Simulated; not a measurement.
**A two-dimensional sheet of WSe₂ of the 1T type: a line through an energy map**

How does the energy of a two-dimensional sheet of WSe₂ of the 1T type (3 atoms in the cell) vary with lattice constant a of the sheet (both vectors scaled alike), at thickness: height of Se2 above Se3, all heights scaled alike = 3.599 Å?

Method: DFT PBE+D3(BJ), scalar-relativistic, plane waves, PAW.

17 further runs of the same task are left out: 17 set aside as unsound or not needed. Runs told in other sessions of the task aren't counted.

### 1 The starting structure

The structure is trigonal, space group P-3m1 (No. 164). Conventional cell: a = 3.114 Å, b = 3.114 Å, c = 32.000 Å, α = 90.00°, β = 90.00°, γ = 120.00°. W (site symmetry -3m) has 6 Se at 2.54 Å in its first shell of neighbours. Se (site symmetry 3m) has 3 W at 2.54 Å in its first shell of neighbours.

As a file:

```xyz
3
Lattice="3.1140 0.0000 0.0000 -1.5570 2.6968 0.0000 0.0000 0.0000 32.0000" Properties=species:S:1:pos:R:3 pbc="T T T"
W     0.0000    0.0000   16.0000
Se    0.0000    1.7979   17.7995
Se    1.5570    0.8989   14.2005
```

This is the geometry of the first run shown, built on a cell relaxed beforehand with the same method.

### 2 What is varied

Atoms count from 1 in the order of the input.

The lattice constant and the thickness of a sheet are varied, nothing relaxed.

- lattice constant a of the sheet (both vectors scaled alike): 7 values from 3.114 to 3.374 Å
- thickness: height of Se2 above Se3, all heights scaled alike: 7 values from 3.297 to 3.659 Å

Nothing else is relaxed. Points are written as (first, second).

### 3 The run at (3.114 Å, 3.599 Å)

Along c the cell is not periodic, so the sheet has no images above or below.

input.yaml

```yaml
crystal:
  lattice:
    - [3.114, 0.0, 0.0]
    - [-1.557, 2.6968031074, 0.0]
    - [0.0, 0.0, 32.0]
  atoms:
    - { symbol: W, position: [0.0, 0.0, 0.5] }
    - { symbol: Se, position: [0.3333333333, 0.6666666667, 0.556234375] }
    - { symbol: Se, position: [0.6666666667, 0.3333333333, 0.443765625] }
  periodic: [true, true, false]
basis:
  ecutwfc: 420
kpoints:
  mp_grid: { grid: [15, 15, 1] }
hamiltonian:
  xc: pbe
  pseudopotentials: { kind: paw, paw: { folder: soft_1 } }
  dispersion: d3bj
scf:
  occupations: { method: gaussian, width: 0.1 }
output:
  forces: true
  stress: true
  eigenvalues: true
```

Run with:

```
dft run input.yaml --threads 1 --pin off --max-ram 3072MiB --backend cpu --events-out ev --progress --plain --runs-dir out
```

What it wrote, shortened:

```text
Warning: RAYON_NUM_THREADS=1 ignored (pool sized by the plan → 1); use --threads N
[...]
Pseudopotentials: kind: paw
Pseudopotential: W, paw, valence charge 14, recommended cutoff 420 eV (normal), <dir>
Pseudopotential: Se, paw, valence charge 16, recommended cutoff 420 eV (normal), <dir>
Functional definition: PBE
[...]
Crystal: 3 atoms, lattice volume = 268.731 Å³
Basis set: ecut = 420 eV, 5231 PW (Γ), exchange–correlation on 48×48×432 points (8 copies of the dense FFT grid, shifted against one another)
Bands: 28, of which v1, the nominal top of the filled ones, is band 23 counted from 1 (22 counted from 0)
Symmetry: 12 space group operations
Space group: P-3m1 (ITA 164), of the structure as read, at distance tolerance 6.5e-5 Å
k-points: 27 of 225
[...]
SCF iter   1: F=—  HF=-21326.255278 eV  |F-HF|=—  |Δ(HF+E_count)|=         —  Δρ=1.44e-2  dr2=1.57e0  ethr=3.10e-3  ⟨swp⟩=14.7  Hψ=5468  notcnv=0
[...]
SCF iter   8: F=-21325.892322 eV  HF=-21325.892322 eV  |F-HF|=2.27e-8  |Δ(HF+E_count)|=   1.42e-7  Δρ=3.93e-6  dr2=2.70e-8  ethr=2.17e-10  ⟨swp⟩=18.6  Hψ=5388  notcnv=0
[...]
SCF converged after 8 iterations
Free energy (F): -21325.892322 eV
[...]
E sigma→0 (E₀):  -21325.890613 eV
Entropy (-TS):   -0.003416 eV (-1.139 meV/atom)
Fermi energy:    -4.450296 eV
[...]
--- Forces (eV/Å), atoms counted from 1 ---
  atom   1  W      0.00000000     0.00000000     0.00000000
  atom   2  Se     0.00000000    -0.00000000    -0.03546661
  atom   3  Se     0.00000000     0.00000000     0.03546661
[...]
--- 2D stress c σ (N/m, compression-positive) ---
        6.002422       0.000000       0.000000
        0.000000       6.002422       0.000000
        0.000000       0.000000       0.000000
  P = ½ c Tr σ = 6.0024 N/m
--- Band table (eV; the first three rows and the last of 27) ---
[...]
  ° read free of the cell's end (the report's vacuum.weakly_bound_levels)
```

Wall time 14 s (1 thread of Arm Neoverse V1, shared host); peak memory 0.54 GiB.

Read from this run: work function 4.45 eV.

### 4 Point (3.157 Å, 3.599 Å)

Changes to input.yaml since step 3:

```diff
@@ -2,4 +2,4 @@
   lattice:
-    - [3.114, 0.0, 0.0]
-    - [-1.557, 2.6968031074, 0.0]
+    - [3.157, 0.0, 0.0]
+    - [-1.5785, 2.7340421997, 0.0]
     - [0.0, 0.0, 32.0]
```

Run with:

```
dft run input.yaml --threads 1 --pin off --max-ram 3072MiB --backend cpu --events-out ev --progress --plain --runs-dir out
```

What it wrote, shortened:

```text
Warning: RAYON_NUM_THREADS=1 ignored (pool sized by the plan → 1); use --threads N
[...]
[... 4 set-up lines as earlier in the session ...]
[...]
Crystal: 3 atoms, lattice volume = 276.204 Å³
Basis set: ecut = 420 eV, 5339 PW (Γ), exchange–correlation on 48×48×432 points (8 copies of the dense FFT grid, shifted against one another)
Bands: 28, of which v1, the nominal top of the filled ones, is band 23 counted from 1 (22 counted from 0)
[... 2 set-up lines as earlier in the session ...]
k-points: 27 of 225
[...]
SCF iter   1: F=—  HF=-21326.283937 eV  |F-HF|=—  |Δ(HF+E_count)|=         —  Δρ=1.43e-2  dr2=1.32e0  ethr=2.86e-3  ⟨swp⟩=1.4  Hψ=6401  notcnv=0
[...]
SCF iter   8: F=-21325.956537 eV  HF=-21325.956537 eV  |F-HF|=1.65e-8  |Δ(HF+E_count)|=   2.72e-7  Δρ=2.80e-6  dr2=1.57e-8  ethr=2.17e-10  ⟨swp⟩=18.4  Hψ=5218  notcnv=0
[...]
SCF converged after 8 iterations
Free energy (F): -21325.956537 eV
[...]
E sigma→0 (E₀):  -21325.954697 eV
Entropy (-TS):   -0.003680 eV (-1.227 meV/atom)
Fermi energy:    -4.438641 eV
[...]
--- Forces (eV/Å), atoms counted from 1 ---
  atom   1  W      0.00000000     0.00000000     0.00000000
  atom   2  Se    -0.00000000    -0.00000000    -0.32557150
  atom   3  Se     0.00000000     0.00000000     0.32557150
[...]
--- 2D stress c σ (N/m, compression-positive) ---
        2.885150       0.000000       0.000000
        0.000000       2.885150       0.000000
        0.000000       0.000000       0.000000
  P = ½ c Tr σ = 2.8851 N/m
--- Band table (eV; the first three rows and the last of 27) ---
[...]
  ° read free of the cell's end (the report's vacuum.weakly_bound_levels)
```

It took 14 s on 1 thread of Arm Neoverse V1, shared host; peak memory 0.54 GiB.

This gives work function 4.44 eV.

### 5 The run at (3.201 Å, 3.599 Å)

Changes to input.yaml since step 4:

```diff
@@ -2,4 +2,4 @@
   lattice:
-    - [3.157, 0.0, 0.0]
-    - [-1.5785, 2.7340421997, 0.0]
+    - [3.201, 0.0, 0.0]
+    - [-1.6005, 2.7721473175, 0.0]
     - [0.0, 0.0, 32.0]
@@ -24 +24,5 @@
   eigenvalues: true
+  write_density: true
+  write_potential: true
+  elf: true
+  volumetric_format: npy
```

Run with:

```
dft run input.yaml --threads 1 --pin off --max-ram 3072MiB --backend cpu --events-out ev --progress --plain --runs-dir out
```

What it wrote, shortened:

```text
Warning: RAYON_NUM_THREADS=1 ignored (pool sized by the plan → 1); use --threads N
[...]
[... 4 set-up lines as earlier in the session ...]
[...]
Crystal: 3 atoms, lattice volume = 283.957 Å³
Basis set: ecut = 420 eV, 5615 PW (Γ), exchange–correlation on 48×48×432 points (8 copies of the dense FFT grid, shifted against one another)
Bands: 28, of which v1, the nominal top of the filled ones, is band 23 counted from 1 (22 counted from 0)
[... 1 set-up line as earlier in the session ...]
Space group: P-3m1 (ITA 164), of the structure as read, at distance tolerance 6.6e-5 Å
k-points: 27 of 225
[...]
SCF iter   1: F=—  HF=-21326.279670 eV  |F-HF|=—  |Δ(HF+E_count)|=         —  Δρ=1.42e-2  dr2=1.11e0  ethr=2.42e-3  ⟨swp⟩=1.4  Hψ=6326  notcnv=0
[...]
SCF iter   8: F=-21325.978661 eV  HF=-21325.978661 eV  |F-HF|=1.97e-8  |Δ(HF+E_count)|=   1.39e-7  Δρ=2.60e-6  dr2=1.18e-8  ethr=2.17e-10  ⟨swp⟩=25.6  Hψ=8279  notcnv=0
[...]
WARN: The input density's exchange-correlation potential varies sharply where the density is thin. Do not read a vacuum level from v_tot or v_xc, or from such a field of the output density. On a cell that repeats whose density bears no net charge and no dipole along the vacuum's axis use [...]
SCF converged after 8 iterations
Free energy (F): -21325.978661 eV
[...]
E sigma→0 (E₀):  -21325.976609 eV
Entropy (-TS):   -0.004104 eV (-1.368 meV/atom)
Fermi energy:    -4.427194 eV
[...]
--- Forces (eV/Å), atoms counted from 1 ---
  atom   1  W      0.00000000     0.00000000     0.00000000
  atom   2  Se    -0.00000000    -0.00000000    -0.60111325
  atom   3  Se     0.00000000     0.00000000     0.60111325
[...]
--- 2D stress c σ (N/m, compression-positive) ---
        0.115626       0.000000       0.000000
        0.000000       0.115626       0.000000
        0.000000       0.000000       0.000000
  P = ½ c Tr σ = 0.1156 N/m
--- Band table (eV; the first three rows and the last of 27) ---
[...]
  ° read free of the cell's end (the report's vacuum.weakly_bound_levels)
```

Run time: 20 s. Hardware: 1 thread of Arm Neoverse V1, shared host; peak memory 0.53 GiB.

From the log: work function 4.43 eV.

Density in a lattice plane of the grid's cell (edges 3.20 and 32.00 Å, at 0.000 of the third edge), which holds W.

Values in e/Å³, 12 rows by 6 columns:
```
0.00 0.00 0.00 0.00 0.00 0.00
0.00 0.00 0.00 0.00 0.00 0.00
0.00 0.00 0.00 0.00 0.00 0.00
0.00 0.00 0.00 0.00 0.00 0.00
0.04 0.06 0.15 0.21 0.15 0.06
4.94 4.41 0.53 0.24 0.53 4.41
0.04 0.06 0.15 0.21 0.15 0.06
0.00 0.00 0.00 0.00 0.00 0.00
0.00 0.00 0.00 0.00 0.00 0.00
0.00 0.00 0.00 0.00 0.00 0.00
0.00 0.00 0.00 0.00 0.00 0.00
0.00 0.00 0.00 0.00 0.00 0.00
```
Columns run along the first of these edges and rows up along the second, over one cell in 6 and 12 even steps from the bottom left corner. Atoms in the plane (fractional): W at (0.00, 0.50).

ELF in the same plane.

Ten even steps from ' ' (0.00) to '@' (0.70):
```
            
            
            
            
            
            
            
    ==##==  
::++@@@@@@++
  @@--++--@@
::++@@@@@@++
    ==##==  
            
            
            
            
            
            
            
            
```
Columns run along the first of these edges and rows up along the second, over one cell in 6 and 20 even steps from the bottom left corner. Atoms in the plane (fractional): W at (0.00, 0.50).

Both are smooth fields of the valence electrons: close to the nuclei they are not physical.

The highest ELF values outside the cores: 0.88 beside Se, off the lines to its neighbours, 1.0 Å from Se.

### 6 Grid point (3.287 Å, 3.599 Å)

Changes to input.yaml since step 5:

```diff
@@ -2,4 +2,4 @@
   lattice:
-    - [3.201, 0.0, 0.0]
-    - [-1.6005, 2.7721473175, 0.0]
+    - [3.287, 0.0, 0.0]
+    - [-1.6435, 2.8466255022, 0.0]
     - [0.0, 0.0, 32.0]
@@ -24,5 +24 @@
   eigenvalues: true
-  write_density: true
-  write_potential: true
-  elf: true
-  volumetric_format: npy
```

Run with:

```
dft run input.yaml --threads 1 --pin off --max-ram 3072MiB --backend cpu --events-out ev --progress --plain --runs-dir out
```

What it wrote, shortened:

```text
Warning: RAYON_NUM_THREADS=1 ignored (pool sized by the plan → 1); use --threads N
[...]
[... 4 set-up lines as earlier in the session ...]
[...]
Crystal: 3 atoms, lattice volume = 299.419 Å³
Basis set: ecut = 420 eV, 5951 PW (Γ), exchange–correlation on 48×48×432 points (8 copies of the dense FFT grid, shifted against one another)
Bands: 28, of which v1, the nominal top of the filled ones, is band 23 counted from 1 (22 counted from 0)
[... 1 set-up line as earlier in the session ...]
Space group: P-3m1 (ITA 164), of the structure as read, at distance tolerance 6.7e-5 Å
k-points: 27 of 225
[...]
SCF iter   1: F=—  HF=-21326.187432 eV  |F-HF|=—  |Δ(HF+E_count)|=         —  Δρ=1.45e-2  dr2=9.09e-1  ethr=2.00e-3  ⟨swp⟩=1.8  Hψ=6175  notcnv=0
[...]
SCF iter   8: F=-21325.913114 eV  HF=-21325.913114 eV  |F-HF|=5.60e-8  |Δ(HF+E_count)|=   1.28e-7  Δρ=3.15e-6  dr2=1.78e-8  ethr=2.17e-10  ⟨swp⟩=16.0  Hψ=4933  notcnv=0
[...]
SCF converged after 8 iterations
Free energy (F): -21325.913114 eV
[...]
E sigma→0 (E₀):  -21325.910344 eV
Entropy (-TS):   -0.005540 eV (-1.847 meV/atom)
Fermi energy:    -4.419160 eV
[...]
--- Forces (eV/Å), atoms counted from 1 ---
  atom   1  W     -0.00000000     0.00000000     0.00000000
  atom   2  Se     0.00000000    -0.00000000    -1.09174658
  atom   3  Se     0.00000000     0.00000000     1.09174658
[...]
--- 2D stress c σ (N/m, compression-positive) ---
       -4.227829       0.000000       0.000000
        0.000000      -4.227829       0.000000
        0.000000       0.000000       0.000000
  P = ½ c Tr σ = -4.2278 N/m
--- Band table (eV; the first three rows and the last of 27) ---
[...]
  ° read free of the cell's end (the report's vacuum.weakly_bound_levels)
```

It took 15 s on 1 thread of Arm Neoverse V1, shared host; peak memory 0.55 GiB.

From the log: work function 4.42 eV.

### 7 Point (3.330 Å, 3.599 Å)

Changes to input.yaml since step 6:

```diff
@@ -2,4 +2,4 @@
   lattice:
-    - [3.287, 0.0, 0.0]
-    - [-1.6435, 2.8466255022, 0.0]
+    - [3.33, 0.0, 0.0]
+    - [-1.665, 2.8838645946, 0.0]
     - [0.0, 0.0, 32.0]
```

Run with:

```
dft run input.yaml --threads 1 --pin off --max-ram 3072MiB --backend cpu --events-out ev --progress --plain --runs-dir out
```

What it wrote, shortened:

```text
[...]
SCF converged after 8 iterations
Free energy (F): -21325.834443 eV
[...]
E sigma→0 (E₀):  -21325.831227 eV
Entropy (-TS):   -0.006432 eV (-2.144 meV/atom)
Fermi energy:    -4.422911 eV
[...]
--- Forces (eV/Å), atoms counted from 1 ---
  atom   1  W      0.00000000     0.00000000     0.00000000
  atom   2  Se    -0.00000000    -0.00000000    -1.31464383
  atom   3  Se     0.00000000     0.00000000     1.31464383
[...]
--- 2D stress c σ (N/m, compression-positive) ---
       -5.954606       0.000000       0.000000
        0.000000      -5.954606       0.000000
        0.000000       0.000000       0.000000
  P = ½ c Tr σ = -5.9546 N/m
--- Band table (eV; the first three rows and the last of 27) ---
[...]
  ° read free of the cell's end (the report's vacuum.weakly_bound_levels)
```

Wall time 16 s (1 thread of Arm Neoverse V1, shared host); peak memory 0.56 GiB.

From the log: work function 4.42 eV.

### 8 Grid point (3.374 Å, 3.599 Å)

Changes to input.yaml since step 7:

```diff
@@ -2,4 +2,4 @@
   lattice:
-    - [3.33, 0.0, 0.0]
-    - [-1.665, 2.8838645946, 0.0]
+    - [3.374, 0.0, 0.0]
+    - [-1.687, 2.9219697124, 0.0]
     - [0.0, 0.0, 32.0]
```

Run with:

```
dft run input.yaml --threads 1 --pin off --max-ram 3072MiB --backend cpu --events-out ev --progress --plain --runs-dir out
```

What it wrote, shortened:

```text
[...]
SCF converged after 8 iterations
Free energy (F): -21325.727132 eV
[...]
E sigma→0 (E₀):  -21325.723316 eV
Entropy (-TS):   -0.007630 eV (-2.543 meV/atom)
Fermi energy:    -4.432686 eV
[...]
--- Forces (eV/Å), atoms counted from 1 ---
  atom   1  W     -0.00000000     0.00000000     0.00000000
  atom   2  Se    -0.00000000    -0.00000000    -1.52915083
  atom   3  Se    -0.00000000     0.00000000     1.52915083
[...]
--- 2D stress c σ (N/m, compression-positive) ---
       -7.459564       0.000000       0.000000
        0.000000      -7.459564       0.000000
        0.000000       0.000000       0.000000
  P = ½ c Tr σ = -7.4596 N/m
--- Band table (eV; the first three rows and the last of 27) ---
[...]
  ° read free of the cell's end (the report's vacuum.weakly_bound_levels)
```

It took 14 s on 1 thread of Arm Neoverse V1, shared host; peak memory 0.56 GiB.

Read from this run: work function 4.43 eV.

### 9 Results

| lattice constant a of the sheet (both vectors scaled alike) (Å) | step | energy (meV/atom) | slope (meV/atom per Å) | work function of the top face (eV) |
| --- | --- | --- | --- | --- |
| 3.114 | 3 | 29 | −674 | 4.450 |
| 3.157 | 4 | 7 | −328 | 4.439 |
| 3.201 | 5 | 0 | −13 | 4.427 |
| 3.244 | – | 5 | 259 | 4.420 |
| 3.287 | 6 | 22 | 501 | 4.419 |
| 3.330 | 7 | 48 | 715 | 4.423 |
| 3.374 | 8 | 84 | 907 | 4.433 |

Energies count from the lowest point of the line. Rows without a step come from runs not printed here or follow by symmetry. Slopes come from the forces (and the stress, where the cell changes), not from differences of energies.

The lowest point computed on the line is at 3.201 Å. A fit to energies and slopes at the lowest point and its two neighbours puts the minimum at 3.2029 Å, with a curvature of about 6700 meV/atom per Å². The well is lopsided: two grid steps out, the energy rises by 29 meV/atom towards smaller values and 22 meV/atom towards larger ones. The highest point computed, at 3.374 Å, lies 84 meV/atom above the lowest. This is one cut through a surface in two coordinates; the map's lowest point lies off it. Spin-orbit coupling is left out for W.
